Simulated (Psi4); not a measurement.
**GeHOF3 (SMILES [OH][Ge]([F])([F])[F]), step by step**

Aim: a series of 10 runs (PBE-D4/def2-SVP, PBE0-D4/def2-TZVP, PBE-D4/def2-TZVPP, r2SCAN-D4/def2-TZVPP, B3LYP-D4/def2-TZVPP, PBE0-D4/def2-TZVPP, wB97M-V/def2-TZVPP, CCSD(T)/def2-TZVPP, and more) of GeHOF3. 

The calculation is run with Psi4 1.11.

**1. The structure to begin with**

GeHOF3 has 6 atoms, charge 0, and is taken as a singlet. SMILES: `[OH][Ge]([F])([F])[F]`. Geometry: a GFN2-xTB, rattled relaxation, a rough one for these elements and not checked as a minimum. The run starts from this shape.

Bond lengths: O1–Ge2 1.687 Å, Ge2–F3 1.583 Å, Ge2–F4 1.688 Å, Ge2–F5 1.746 Å, O1–H6 0.941 Å. Angles: O1–Ge2–F3 107.5°, O1–Ge2–F4 110.8°, O1–Ge2–F5 111.6°, F3–Ge2–F4 110.5°, F3–Ge2–F5 108.5°, F4–Ge2–F5 108.0°, Ge2–O1–H6 122.8°.

**2. A geometry optimisation at PBE-D4/def2-SVP (density fitting) (run 1)**

The input, f3geho.in:

```
memory 4400 mb

molecule molecule1 {
  0 1
  O     -0.791428     0.289348     1.019051
  Ge     0.347703    -0.159031    -0.141857
  F      1.608662    -0.729668     0.625731
  F     -0.286305    -1.325119    -1.184869
  F      0.856660     1.206422    -1.103404
  H     -1.592078     0.734470     0.803298
  symmetry c1
}

set {
  basis def2-SVP
  scf_type df
  geom_maxiter 60
  max_force_g_convergence 0.0005
}

energy_value, wavefunction = opt("pbe-d4", return_wfn=True)
```

The run is started by

```bash
psi4 -i f3geho.in -o f3geho.out -n 2
```

f3geho.out:

```text
Psi4 1.11 release

gradient() will perform analytic gradient computation.

   => Loading Basis Set <=

    Name: DEF2-SVP
    Role: ORBITAL
    Keyword: BASIS

   => PBE-D4(BJ,EEQ)ATM: Empirical Dispersion <=

        a1 =       0.385750
        a2 =       4.806885
       alp =      16.000000
        s6 =       1.000000
        s8 =       0.959481
        s9 =       1.000000
        ga =       3.000000
        gc =       2.000000
        wf =       6.000000

         ---------------------------------------------------------
                                   SCF
                              RKS Reference
                        2 Threads,   4196 MiB Core
         ---------------------------------------------------------

  ==> Geometry <==

    Molecular point group: c1
    Full point group: C1

    Geometry (in Angstrom), charge = 0, multiplicity = 1:

       Center              X                  Y                   Z               Mass
    ------------   -----------------  -----------------  -----------------  -----------------
         O           -1.148630618034     0.441492119455     1.187809852603    15.994914619570
         GE          -0.009499618034    -0.006886880545     0.026901852603    73.921177761000
         F            1.251459381966    -0.577523880545     0.794489852603    18.998403162730
         F           -0.643507618034    -1.172974880545    -1.016110147397    18.998403162730
         F            0.499457381966     1.358566119455    -0.934645147397    18.998403162730
         H           -1.949280618034     0.886614119455     0.972056852603     1.007825032230

  Running in c1 symmetry.

  Rotational constants: A =      0.12386  B =      0.12081  C =      0.11592 [cm^-1]
  Rotational constants: A =   3713.09463  B =   3621.91716  C =   3475.25899 [MHz]
  Nuclear repulsion =  459.112427508451503

  Charge       = 0
  Multiplicity = 1
  Electrons    = 68
  Nalpha       = 34
  Nbeta        = 34

  ==> Algorithm <==

  SCF Algorithm Type is DF.
  DIIS enabled.
  MOM disabled.
  Fractional occupation disabled.
  Guess Type is SAD.
  Energy threshold   = 1.00e-08
  Density threshold  = 1.00e-08
  Integral threshold = 1.00e-12

  ==> Primary Basis <==

  Basis Set: DEF2-SVP
    Blend: DEF2-SVP
    Number of shells: 39
    Number of basis functions: 93
    Number of Cartesian functions: 100
    Spherical Harmonics?: true
    Max angular momentum: 2

  ==> DFT Potential <==

   => LibXC <=

    Version 7.1.2

   => Composite Functional: PBE-D4BJEEQATM <=

    PBE GGA Exchange-Correlation Functional

    Deriv               =              1
    GGA                 =           TRUE
    Meta                =          FALSE

    Exchange Hybrid     =          FALSE
    MP2 Hybrid          =          FALSE

   => Exchange Functionals <=

    1.0000     XC_GGA_X_PBE

   => Correlation Functionals <=

    1.0000     XC_GGA_C_PBE

   => LibXC Density Thresholds  <==

    XC_GGA_C_PBE:  1.00E-12
    XC_GGA_X_PBE:  1.00E-15

   => Molecular Quadrature <=

    Radial Scheme          =       TREUTLER
    Pruning Scheme         =           NONE
    Nuclear Scheme         =       TREUTLER

    Blocking Scheme        =         OCTREE
    BS radius alpha        =              1
    Pruning alpha          =              1
    Radial Points          =             75
    Spherical Points       =            302
    Total Points           =         130421
    Total Blocks           =           1023
    Max Points             =            256
    Max Functions          =             90
    Weights Tolerance      =       1.00E-15

   => Loading Basis Set <=

    Name: (DEF2-SVP AUX)
    Role: JKFIT
    Keyword: DF_BASIS_SCF

  ==> Integral Setup <==

  DFHelper Memory: AOs need 0.042 GiB; user supplied 2.831 GiB.
  SCF_SUBTYPE=INCORE selected. In-core MEM_DF algorithm will be used.
  Using in-core AOs.

  ==> MemDFJK: Density-Fitted J/K Matrices <==

    J tasked:                   Yes
    K tasked:                    No
    wK tasked:                   No
    Memory [MiB]:              2899
    Algorithm:                 Core
    Schwarz Cutoff:           1E-12
    Mask sparsity (%):       1.8962
    Fitting Condition:        1E-10

   => Auxiliary Basis Set <=

  Basis Set: (DEF2-SVP AUX)
    Blend: DEF2-UNIVERSAL-JKFIT
    Number of shells: 166
    Number of basis functions: 592
    Number of Cartesian functions: 763
    Spherical Harmonics?: true
    Max angular momentum: 5

  Cached 100.0% of DFT collocation blocks in 0.242 [GiB].

  Minimum eigenvalue in the overlap matrix is 2.4853845249E-02.
  Reciprocal condition number of the overlap matrix is 6.3469621707E-03.
    Using symmetric orthogonalization.

  ==> Pre-Iterations <==

  SCF Guess: Superposition of Atomic Densities via on-the-fly atomic UHF (no occupation information).

   -------------------------
    Irrep   Nso     Nmo
   -------------------------
     A         93      93
   -------------------------
    Total      93      93
   -------------------------

  ==> Iterations <==

                           Total Energy        Delta E     RMS |[F,P]|

[... 2 lines left out ...]
   @DF-RKS iter   2: -2447.72254645788462    2.23821e+00   5.08025e-02 ADIIS/DIIS
[... 3 lines left out ...]
   @DF-RKS iter   6: -2451.24329250033907   -2.07444e-04   1.43146e-04 ADIIS/DIIS
[... 3 lines left out ...]
   @DF-RKS iter  10: -2451.24335200459836   -3.70665e-09   3.42357e-07 DIIS
[... 3 lines left out ...]
  Energy and wave function converged.
[... 37 lines left out ...]
    One-Electron Energy =               -4330.4340973173511884
[... 3 lines left out ...]
    VV10 Nonlocal Energy =                  0.0000000000000000
[... 17 lines left out ...]
 Dipole Z            :         -1.5495660            1.7555669            0.2060008
[... 131 lines left out ...]
	   Step    Total Energy     Delta E     Max Force     RMS Force      Max Disp      RMS Disp   ~
[... 144 lines left out ...]
   @DF-RKS iter   0: -2451.15280025434049   -2.45115e+03   4.92442e-03
[... 3 lines left out ...]
   @DF-RKS iter   4: -2451.26181713872438   -8.87458e-05   6.35199e-05 DIIS
[... 3 lines left out ...]
   @DF-RKS iter   8: -2451.26183112574336   -9.97625e-09   2.58322e-07 DIIS
[... 3 lines left out ...]
  Energy and wave function converged.
[... 17 lines left out ...]
    One-Electron Energy =               -4304.3233314187382348
[... 3 lines left out ...]
    VV10 Nonlocal Energy =                  0.0000000000000000
[... 17 lines left out ...]
 Dipole Z            :         -1.6543097            1.8026377            0.1483281
[... 100 lines left out ...]
	   Step    Total Energy     Delta E     Max Force     RMS Force      Max Disp      RMS Disp
[... 107 lines left out ...]
   @DF-RKS iter   0: -2451.24560884111543   -2.45125e+03   1.00634e-03
[... 3 lines left out ...]
   @DF-RKS iter   4: -2451.26315594867856   -3.53708e-06   1.35727e-05 DIIS
[... 3 lines left out ...]
   @DF-RKS iter   8: -2451.26315648960235   -3.05135e-10   6.14125e-08 DIIS
[... 9 lines left out ...]
    Final Occupation by Irrep:
[... 11 lines left out ...]
    Two-Electron Energy =                1524.2693106847266336
[... 3 lines left out ...]
    Total Energy =                      -2451.2631564896078089
[... 60 lines left out ...]
    Weights Tolerance      =       1.00E-15
[... 58 lines left out ...]
	  Convergence Criteria              o    5.00e-04 *             o             o             o
[... 112 lines left out ...]
   @DF-RKS iter   1: -2451.26336150277666   -8.15341e-03   7.78794e-05 DIIS
[... 3 lines left out ...]
   @DF-RKS iter   5: -2451.26338424328242   -1.32149e-07   2.48372e-06 DIIS
[... 3 lines left out ...]
   @DF-RKS iter   9: -2451.26338426286702   -4.54747e-13   4.14878e-09 DIIS
[... 17 lines left out ...]
    Nuclear Repulsion Energy =            443.9136748010037081
[... 3 lines left out ...]
    Empirical Dispersion Energy =          -0.0038460440970406
[... 17 lines left out ...]
 Dipole Y            :         -0.7896748            1.2005350            0.4108602
[... 96 lines left out ...]
	Measures of convergence in internal coordinates in au.
[... 99 lines left out ...]
                           Total Energy        Delta E     RMS |[F,P]|
[... 4 lines left out ...]
   @DF-RKS iter   3: -2451.26340608075679   -1.04603e-05   5.01511e-06 DIIS
[... 3 lines left out ...]
   @DF-RKS iter   7: -2451.26340616029165   -1.08685e-10   4.44510e-08 DIIS
[... 14 lines left out ...]
  @DF-RKS Final Energy: -2451.26340616029438
[... 6 lines left out ...]
    DFT Exchange-Correlation Energy =    -118.8038748159626152
[... 17 lines left out ...]
 Dipole X            :          1.9276315           -2.7296083           -0.8019767
[... 95 lines left out ...]
	                                 ==> Convergence Check <==
[... 81 lines left out ...]
    Weights Tolerance      =       1.00E-15
[... 34 lines left out ...]
   @DF-RKS iter   2: -2451.26341282868452    3.14661e-06   3.44841e-05 DIIS
[... 3 lines left out ...]
   @DF-RKS iter   6: -2451.26341681006579   -2.06910e-10   3.95665e-08 DIIS
[... 29 lines left out ...]
    Final Occupation by Irrep:
[... 5 lines left out ...]
  @DF-RKS Final Energy: -2451.26341681007079

   => Energetics <=

    Nuclear Repulsion Energy =            443.6269993287858711
    One-Electron Energy =               -4299.3847396813152955
    Two-Electron Energy =                1523.3014875312762797
    DFT Exchange-Correlation Energy =    -118.8033196496712947
    Empirical Dispersion Energy =          -0.0038443391468606
    VV10 Nonlocal Energy =                  0.0000000000000000
    Total Energy =                      -2451.2634168100707939

Computation Completed

Properties will be evaluated at   0.000000,   0.000000,   0.000000 [a0]

Properties computed using the SCF density matrix

 Multipole Moments:

 ------------------------------------------------------------------------------------
     Multipole            Electronic (a.u.)      Nuclear  (a.u.)        Total (a.u.)
 ------------------------------------------------------------------------------------

 L = 1.  Multiply by 2.5417464519 to convert [e a0] to [Debye]
 Dipole X            :          1.9392719           -2.7352802           -0.7960082
 Dipole Y            :         -0.8036165            1.2069928            0.4033763
 Dipole Z            :         -1.6770526            1.7520342            0.0749816
 Magnitude           :                                                    0.8955243

 ------------------------------------------------------------------------------------

	total time  =         27 seconds =       0.45 minutes

         ------------------------------------------------------------
                                   SCF GRAD
         ------------------------------------------------------------

  ==> Geometry <==

    Molecular point group: c1
    Full point group: C1

    Geometry (in Angstrom), charge = 0, multiplicity = 1:

       Center              X                  Y                   Z               Mass
    ------------   -----------------  -----------------  -----------------  -----------------
         O           -1.175498173868     0.456991800733     1.271050717642    15.994914619570
         GE          -0.023595627999     0.009146052780     0.024674651551    73.921177761000
         F            1.367621962558    -0.641151385895     0.804290842427    18.998403162730
         F           -0.643758734967    -1.182707240623    -1.066931346839    18.998403162730
         F            0.461317037858     1.355501741847    -0.950595197971    18.998403162730
         H           -1.955024832982     0.905316956733     0.888263306926     1.007825032230

  Nuclear repulsion =  443.626999328785871

   => Molecular Quadrature <=

    Radial Scheme          =       TREUTLER
    Pruning Scheme         =           NONE
    Nuclear Scheme         =       TREUTLER

    Blocking Scheme        =         OCTREE
    BS radius alpha        =              1
    Pruning alpha          =              1
    Radial Points          =             75
    Spherical Points       =            302
    Total Points           =         130449
    Total Blocks           =           1026
    Max Points             =            256
    Max Functions          =             90
    Weights Tolerance      =       1.00E-15

  -Total Gradient:
     Atom            X                  Y                   Z
    ------   -----------------  -----------------  -----------------
       1       -0.000058917532    -0.000021817084     0.000052800344
       2       -0.000097505269     0.000056461462    -0.000185426458
       3       -0.000037855375    -0.000097772585     0.000196176469
       4        0.000007293605     0.000110886705    -0.000081392518
       5       -0.000077535418     0.000061376062    -0.000173181353
       6       -0.000086201446     0.000076880759     0.000066420808

	total time  =         13 seconds =       0.22 minutes

    			-----------------------------------------

    			 OPTKING 3.0: for geometry optimizations

    			        with contributions from

    			-----------------------------------------

	                            ===> Fragment 1 <==

	 Z (Atomic Numbers)          Masses                          Geom
	       8.000000            15.994915         -2.22136961  0.86358934  2.40193775
	      32.000000            73.921178         -0.04458927  0.01728353  0.04662833
	       9.000000            18.998403          2.58443095 -1.21160052  1.51988942
	       9.000000            18.998403         -1.21652770 -2.23499277 -2.01620804
	       9.000000            18.998403          0.87176286  2.56152705 -1.79636458
	       1.000000             1.007825         -3.69446150  1.71080110  1.67857438

	 - Coordinate -           - BOHR/RAD -       - ANG/DEG -
	 R(1,2)           =         3.316940           1.755249
	 R(1,6)           =         1.846895           0.977335
	 R(2,3)           =         3.254597           1.722259
[... 11 lines of this table left out ...]
	 D(5,2,1,6)       =         0.959696          54.986513

	        --- Internal Coordinate Step in ANG or DEG, aJ/ANG or AJ/DEG ---
	-------------------------------------------------------------------------------
	           Coordinate      Previous         Force          Change          New
	           ----------      --------        ------          ------        ------
	               R(1,2)       1.75525       -0.00109        0.00033       1.75558
	               R(1,6)       0.97733       -0.00004        0.00015       0.97748
	               R(2,3)       1.72226       -0.00134       -0.00039       1.72186
[... 11 lines of this table left out ...]
	           D(5,2,1,6)      54.98651        0.00001        0.07486      55.06137
	-------------------------------------------------------------------------------

	                                 ==> Convergence Check <==

	Measures of convergence in internal coordinates in au.

	Criteria marked as inactive (o), active & met (*), and active & unmet ( ).

	----------------------------------------------------------------------------------------------
	   Step    Total Energy     Delta E     Max Force     RMS Force      Max Disp      RMS Disp
	----------------------------------------------------------------------------------------------
	  Convergence Criteria              o    5.00e-04 *             o             o             o
	----------------------------------------------------------------------------------------------
	     6   -2451.26341681   -1.06e-05 o    3.79e-04 *    1.63e-04 o    3.55e-03 o    1.63e-03 o  ~
	----------------------------------------------------------------------------------------------

Next Geometry in Ang
	Fragment 1 (Ang)

	    O  -1.1762304934   0.4578045588   1.2712044804
	   Ge  -0.0231268134   0.0085306088   0.0259846061
	    F   1.3699422137  -0.6413141435   0.8017935452
	    F  -0.6455920581  -1.1827166606  -1.0651063360
	    F   0.4609143211   1.3559466158  -0.9478225621
	    H  -1.9548455393   0.9048469463   0.8846992402

    Final optimized geometry and variables:
    Molecular point group: c1
    Full point group: C1

    Geometry (in Angstrom), charge = 0, multiplicity = 1:

    O           -1.175498173868     0.456991800733     1.271050717642
    GE          -0.023595627999     0.009146052780     0.024674651551
    F            1.367621962558    -0.641151385895     0.804290842427
    F           -0.643758734967    -1.182707240623    -1.066931346839
    F            0.461317037858     1.355501741847    -0.950595197971
    H           -1.955024832982     0.905316956733     0.888263306926

    Psi4 run time: 0:04:56.82

[set-up sections that repeat, and orbital energies of the middle runs, are left out above]
```

On the terminal:

```text
Optimizer: Optimization complete!
```

Wall time 5.1 min (2 threads of Intel Xeon at 2.50GHz (Skylake/Cascade Lake), shared host); peak memory 0.63 GiB.

The path in brief:

```tsv
step	energy from the first frame kept (eV)	largest force (eV/Å)
0	0.0000	6.3644
1	-0.5028	1.1664
2	-0.5389	0.3702
3	-0.5451	0.1300
4	-0.5457	0.0489
5	-0.5460	0.0114
```

After the run. Bond lengths: O1–Ge2 1.755 Å, Ge2–F3 1.722 Å, Ge2–F4 1.731 Å, Ge2–F5 1.732 Å, O1–H6 0.977 Å. Angles: O1–Ge2–F3 107.8°, O1–Ge2–F4 112.9°, O1–Ge2–F5 112.7°, F3–Ge2–F4 108.4°, F3–Ge2–F5 108.8°, F4–Ge2–F5 106.3°, Ge2–O1–H6 111.2°.

(Continued in part 2 of 3.)
